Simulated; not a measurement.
# Ag2Pd: a trial structure relaxed

Where does Ag2Pd go from the start given, cubic Laves (C15) type (Fd-3m, No. 227)?

Program: an electronic-structure code. Level of theory: DFT PBE, scalar-relativistic, plane waves, PAW. These are calculated values, not measurements.

**1. The structure to begin with**

The structure is cubic, space group Fd-3m (No. 227). The conventional cell has a = 7.551 Å, b = 7.551 Å, c = 7.551 Å, α = 90.00°, β = 90.00°, γ = 90.00°. Ag (site symmetry -3m) is surrounded by 6 Ag at 2.67 Å. Pd (site symmetry -43m) is surrounded by 12 Ag at 3.13 Å and 4 Pd at 3.27 Å.

Structure file:

```cif
data_structure
_symmetry_space_group_name_H-M 'Fd-3m:1'
_symmetry_Int_Tables_number 227
_cell_length_a 7.5507
_cell_length_b 7.5507
_cell_length_c 7.5507
_cell_angle_alpha 90.000
_cell_angle_beta 90.000
_cell_angle_gamma 90.000
_cell_volume 430.49
loop_
_atom_site_label
_atom_site_type_symbol
_atom_site_symmetry_multiplicity
_atom_site_Wyckoff_symbol
_atom_site_fract_x
_atom_site_fract_y
_atom_site_fract_z
_atom_site_occupancy
Ag1 Ag 16 c 0.12500 0.12500 0.12500 1
Pd1 Pd 8 b 0.00000 0.00000 0.50000 1
```

This is candidate A: cubic Laves (C15) type (Fd-3m, No. 227).

**2. Probe: one point at the start (candidate A)**

input.yaml reads:

```yaml
crystal:
  lattice:
    - [0.0, 3.7753491168, 3.7753491168]
    - [3.7753491168, 0.0, 3.7753491168]
    - [3.7753491168, 3.7753491168, 0.0]
  atoms:
    - { symbol: Ag, position: [0.625, 0.625, 0.625] }
    - { symbol: Ag, position: [0.125, 0.625, 0.625] }
    - { symbol: Ag, position: [0.625, 0.625, 0.125] }
    - { symbol: Ag, position: [0.625, 0.125, 0.625] }
    - { symbol: Pd, position: [0.0, 0.0, 0.0] }
    - { symbol: Pd, position: [0.25, 0.25, 0.25] }
basis:
  ecutwfc: 420
kpoints:
  mp_grid: { grid: [4, 4, 4] }
hamiltonian:
  xc: pbe
scf:
  occupations: { method: gaussian, width: 0.1 }
  lower_state_search: "off"
output:
  forces: true
  stress: true
  eigenvalues: true
```

On the command line:

```
$ dft run input.yaml --threads 1 --pin off --max-ram 2560MiB --backend cpu --events-out ev --progress --plain --runs-dir out
```

The program printed (excerpt; [...] marks lines left out):

```text
Warning: RAYON_NUM_THREADS=1 ignored (pool sized by the plan → 1); use --threads N
[...]
Pseudopotentials: kind: paw
Pseudopotential: Ag, paw, valence charge 19, recommended cutoff 420 eV (normal), Ag.paw
Pseudopotential: Pd, paw, valence charge 18, recommended cutoff 420 eV (normal), Pd.paw
Functional definition: PBE
[...]
Crystal: 6 atoms, lattice volume = 107.622 Å³
Basis set: ecut = 420 eV, 2085 PW (Γ), exchange–correlation on 72×72×72 points (8 copies of the dense FFT grid, shifted against one another)
Bands: 68, of which v1, the nominal top of the filled ones, is band 56 counted from 1 (55 counted from 0)
Symmetry: 48 space group operations
Space group: Fd-3m (ITA 227), of the structure as read, at distance tolerance 4.8e-5 Å
k-points: 8 of 64
[...]
SCF iter   1: F=—  HF=-44306.813578 eV  |F-HF|=—  |Δ(HF+E_count)|=         —  Δρ=3.62e-3  dr2=2.01e-2  ethr=1.77e-3  ⟨swp⟩=5.4  Hψ=1917  notcnv=0  defer=15
[...]
SCF iter   6: F=-44306.812507 eV  HF=-44306.812507 eV  |F-HF|=1.64e-8  |Δ(HF+E_count)|=   6.50e-9  Δρ=8.73e-6  dr2=7.60e-8  ethr=8.93e-11  ⟨swp⟩=7.9  Hψ=2063  notcnv=0
[...]
SCF converged after 6 iterations
Free energy (F): -44306.812507 eV
[...]
E sigma→0 (E₀):  -44306.806857 eV
Entropy (-TS):   -0.011300 eV (-1.883 meV/atom)
Fermi energy:    15.736916 eV
[...]
--- Forces (eV/Å), atoms counted from 1 ---
  atom   1  Ag     0.00000000    -0.00000000    -0.00000000
  atom   2  Ag     0.00000000    -0.00000000     0.00000000
  atom   3  Ag     0.00000000    -0.00000000    -0.00000000
  atom   4  Ag     0.00000000    -0.00000000    -0.00000000
  atom   5  Pd    -0.00000000     0.00000000    -0.00000000
  atom   6  Pd    -0.00000000     0.00000000    -0.00000000
[...]
--- Stress (GPa, compression-positive) ---
       -0.118107       0.000000      -0.000000
       -0.000000      -0.118107       0.000000
        0.000000      -0.000000      -0.118107
  P = ⅓ Tr σ = -0.1181 GPa (-1.181 kbar)
--- Band table (eV; the first three rows and the last of 8) ---
[...]
```

Wall time 2.5 s (1 thread of Intel Xeon Platinum 8375C at 2.90GHz (Ice Lake), shared host); peak memory 0.43 GiB.

The probe gives pressure -0.1 GPa, largest force 0.00 eV/Å, gap on this mesh none (metal). The gap decides the next run's mesh: 10×10×10 points.

**3. Relaxing cell and atoms (candidate A)**

input.yaml, as its differences from that of step 2:

```diff
@@ -15,3 +15,3 @@
 kpoints:
-  mp_grid: { grid: [4, 4, 4] }
+  mp_grid: { grid: [10, 10, 10] }
 hamiltonian:
@@ -20,3 +20,2 @@
   occupations: { method: gaussian, width: 0.1 }
-  lower_state_search: "off"
 output:
@@ -25 +24,6 @@
   eigenvalues: true
+relax:
+  adjacent_minimum: "off"
+  f_tol: 0.01
+  max_steps: 80
+  cell: { stress_tol: 0.05 }
```

On the command line:

```
$ dft run input.yaml --threads 1 --pin off --max-ram 2560MiB --backend cpu --events-out ev --progress --plain --runs-dir out
```

The program printed (excerpt; [...] marks lines left out):

```text
Warning: RAYON_NUM_THREADS=1 ignored (pool sized by the plan → 1); use --threads N
[...]
[... 4 set-up lines as earlier in the session ...]
[...]
Crystal: 6 atoms, lattice volume = 107.622 Å³
Basis set: ecut = 420 eV, 2085 PW (Γ), exchange–correlation on 72×72×72 points (8 copies of the dense FFT grid, shifted against one another)
Bands: 68, of which v1, the nominal top of the filled ones, is band 56 counted from 1 (55 counted from 0)
[... 2 set-up lines as earlier in the session ...]
k-points: 47 of 1000
[...]
  atom   6  Pd    -0.00000000     0.00000000     0.00000000
[...]
--- Stress (GPa, compression-positive) ---
       -0.043173       0.000000      -0.000000
        0.000000      -0.043173       0.000000
       -0.000000      -0.000000      -0.043173
  P = ⅓ Tr σ = -0.0432 GPa (-0.432 kbar)
--- Band table (eV; the first three rows and the last of 47) ---
[...]
--- Relaxed structure (1 steps of the walk, 1 accepted, 1 SCFs on fresh bases) ---
  F+E_penalty+E_count = -44306.76878695 eV   max|allowed force component| = 2.795e-18 eV/Å   (the final SCF, on the basis selected at the relaxed cell)
  cell:  # Å, volume = 107.6221 Å³
    - [0.0, 3.7753491168, 3.7753491168]
    - [3.7753491168, 0.0, 3.7753491168]
    - [3.7753491168, 3.7753491168, 0.0]
  atoms:
    - { symbol: Ag, position: [0.625, 0.625, 0.625] }
    - { symbol: Ag, position: [0.1250000000000001, 0.625, 0.625] }
    - { symbol: Ag, position: [0.625, 0.625, 0.1250000000000001] }
    - { symbol: Ag, position: [0.625, 0.1250000000000001, 0.625] }
    - { symbol: Pd, position: [0.0, 0.0, 0.0] }
    - { symbol: Pd, position: [0.25, 0.25, 0.25] }
```

Wall time 38 s (1 thread of Intel Xeon Platinum 8375C at 2.90GHz (Ice Lake), shared host); peak memory 0.59 GiB.

Relaxation path:

| step | energy from step 1 (eV/cell) | largest force component (eV/Å) | pressure (GPa) | volume (Å³) |
| --- | --- | --- | --- | --- |
| 1 | 0.0000 | 0.0000 | -0.04 | 107.62 |
| 2 | 0.0000 | 0.0000 | -0.04 | 107.62 |

Step 1 is the start. Step 2 repeats the geometry before it on a plane-wave basis chosen anew for that cell, so its energy need not be comparable with the rows above.

Lengths and angles in the start's conventional setting:

|  | before | after | change |
| --- | --- | --- | --- |
| a (Å) | 7.551 | 7.551 | 0.0 % |
| b (Å) | 7.551 | 7.551 | 0.0 % |
| c (Å) | 7.551 | 7.551 | 0.0 % |
| volume (Å³/atom) | 17.94 | 17.94 | 0.0 % |
| shortest distance (Å) | 2.670 | 2.670 | 0.0 % |
| space group (0.01 Å) | Fd-3m | Fd-3m | same |

The run keeps the 48 symmetry operations of the start, so it could not have lowered the symmetry.

**4. Reference for the rattle test (candidate A)**

input.yaml, as its differences from that of step 3:

```diff
@@ -15,3 +15,3 @@
 kpoints:
-  mp_grid: { grid: [10, 10, 10] }
+  mp_grid: { grid: [6, 6, 6] }
 hamiltonian:
@@ -24,6 +24 @@
   eigenvalues: true
-relax:
-  adjacent_minimum: "off"
-  f_tol: 0.01
-  max_steps: 80
-  cell: { stress_tol: 0.05 }
```

On the command line:

```
$ dft run input.yaml --threads 1 --pin off --max-ram 2560MiB --backend cpu --events-out ev --progress --plain --runs-dir out
```

The program printed (excerpt; [...] marks lines left out):

```text
[...]
SCF converged after 6 iterations
Free energy (F): -44306.751099 eV
[...]
E sigma→0 (E₀):  -44306.747070 eV
Entropy (-TS):   -0.008058 eV (-1.343 meV/atom)
Fermi energy:    15.750525 eV
[...]
--- Forces (eV/Å), atoms counted from 1 ---
  atom   1  Ag     0.00000000    -0.00000000     0.00000000
  atom   2  Ag     0.00000000    -0.00000000    -0.00000000
  atom   3  Ag     0.00000000    -0.00000000    -0.00000000
  atom   4  Ag     0.00000000    -0.00000000     0.00000000
  atom   5  Pd     0.00000000    -0.00000000    -0.00000000
  atom   6  Pd     0.00000000     0.00000000     0.00000000
[...]
--- Stress (GPa, compression-positive) ---
        0.011584      -0.000000      -0.000000
       -0.000000       0.011584       0.000000
        0.000000      -0.000000       0.011584
  P = ⅓ Tr σ = 0.0116 GPa (0.116 kbar)
--- Band table (eV; the first three rows and the last of 16) ---
[...]
```

Run time: 4.7 s. Hardware: 1 thread of Intel Xeon Platinum 8375C at 2.90GHz (Ice Lake), shared host; peak memory 0.46 GiB.

(Continued in part 2 of 2.)
